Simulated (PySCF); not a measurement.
# TPSSh/cc-pVDZ run of CH6N2OSi (SMILES N[SiH2]NC=O)

Aim: the vertical ionisation energy of CH6N2OSi at TPSSh/cc-pVDZ, from 2 runs. The job is set up through a Python script.

Program for the calculation: PySCF 2.14.0.

### Step 1. The molecule

The species is CH6N2OSi (11 atoms), meant as a singlet with charge 0. SMILES: `N[SiH2]NC=O`. The coordinates come from a GFN2-xTB relaxation. This is one conformer, not always the lowest.

Bond lengths: N1–Si2 1.712 Å, Si2–N3 1.776 Å, N3–C4 1.340 Å, C4–O5 1.208 Å, N1–H6 1.008 Å, N1–H7 1.010 Å, Si2–H8 1.460 Å, Si2–H9 1.457 Å, N3–H10 1.006 Å, C4–H11 1.108 Å. Some angles: N1–Si2–N3 115.5°, Si2–N3–C4 119.1°, N3–C4–O5 123.5°, N1–Si2–H8 108.5°, N1–Si2–H9 107.6°, N3–Si2–H8 101.8°, N3–Si2–H9 106.8°, Si2–N1–H6 120.2°, Si2–N1–H7 116.5°, Si2–N3–H10 123.4°.

### Step 2. A single-point energy at TPSSh/cc-pVDZ

File input.py:

```python
from pyscf import gto, dft

mol = gto.M(
    atom=[
    ('N', (-1.686750, 0.311930, 0.662140)),
    ('Si', (-0.059650, -0.036840, 1.065550)),
    ('N', (0.968180, -0.557680, -0.286540)),
    ('C', (0.964340, 0.156740, -1.420360)),
    ('O', (0.283530, 1.140370, -1.585160)),
    ('H', (-2.341180, -0.438170, 0.503130)),
    ('H', (-1.835880, 1.046740, -0.014090)),
    ('H', (-0.037400, -1.214300, 1.928670)),
    ('H', (0.533150, 1.181220, 1.600960)),
    ('H', (1.578300, -1.356310, -0.242180)),
    ('H', (1.633370, -0.233690, -2.212120)),
],
    basis='cc-pvdz',
    max_memory=1860,
    spin=0,
    verbose=3,
)

mf = dft.RKS(mol, xc='tpssh')
mf.conv_tol = 1e-10
mf.grids.level = 2
mf.kernel()
if not mf.converged:
    mf = mf.newton().run(mf.mo_coeff, mf.mo_occ)

energy = mf.e_tot
print(f'total energy: {energy:.8f} hartree')
```

Started as:

```console
$ OMP_NUM_THREADS=1 python input.py
```

What it wrote:

```text
converged SCF energy = -516.024616529806
total energy: -516.02461653 hartree
```

Wall time 13 s (1 thread of Intel Xeon Platinum 8488C (Sapphire Rapids), shared host); peak memory 0.55 GiB.

### Step 3. The doublet cation

File calc.py:

```python
from pyscf import gto, dft

system = gto.Mole()
system.atom = '''
N     -3.187496     0.589462     1.251263
Si    -0.112722    -0.069618     2.013598
N      1.829595    -1.053862    -0.541482
C      1.822338     0.296196    -2.684091
O      0.535794     2.154987    -2.995518
H     -4.424189    -0.828021     0.950778
H     -3.469310     1.978052    -0.026626
H     -0.070676    -2.294694     3.644658
H      1.007507     2.232182     3.025376
H      2.982555    -2.563054    -0.457654
H      3.086622    -0.441610    -4.180301
'''
system.max_memory = 1860
system.verbose = 3
system.spin = 1
system.unit = 'bohr'
system.charge = 1
system.basis = 'cc-pvdz'
system.build()

mf = dft.UKS(system)
mf.xc = 'tpssh'
mf.grids.level = 2
mf.conv_tol = 1e-10
mf.kernel()
if not mf.converged:
    mf = mf.newton().run(mf.mo_coeff, mf.mo_occ)

energy = mf.e_tot
print('E(%s) = %.9f' % ('TPSSH', energy))
```

Started as:

```console
$ OMP_NUM_THREADS=1 python calc.py
```

What it wrote:

```text
converged SCF energy = -515.698861887086  <S^2> = 0.75844678  2S+1 = 2.008429
E(TPSSH) = -515.698861887
```

Run time: 35 s. Hardware: 1 thread of Intel Xeon Platinum 8488C (Sapphire Rapids), shared host; peak memory 0.56 GiB.

### Step 4. What came out

Level: TPSSh/cc-pVDZ.

| quantity | value |
| --- | --- |
| singlet CH6N2OSi: total energy | -516.02462 Eh |
| singlet CH6N2OSi: dipole moment | 2.91 D |
| singlet CH6N2OSi: HOMO energy | -6.16 eV |
| singlet CH6N2OSi: LUMO energy | 0.08 eV |
| singlet CH6N2OSi: HOMO–LUMO gap | 6.25 eV |
| doublet cation: total energy | -515.69886 Eh |
| doublet cation: HOMO energy (highest over α and β) | -12.83 eV |
| doublet cation: LUMO energy (lowest over α and β) | -11.56 eV |
| doublet cation: ⟨S²⟩ | 0.758 |
| vertical ionisation energy (to the doublet cation) | 8.864 eV |

Removing an electron at fixed nuclei costs 8.86 eV (855 kJ/mol). The negative HOMO energy of the first species, 6.16 eV, lies 2.70 eV below that difference. Mulliken charges (doublet cation) run from -0.24 on N3 to +0.45 on Si2; they depend strongly on the basis.
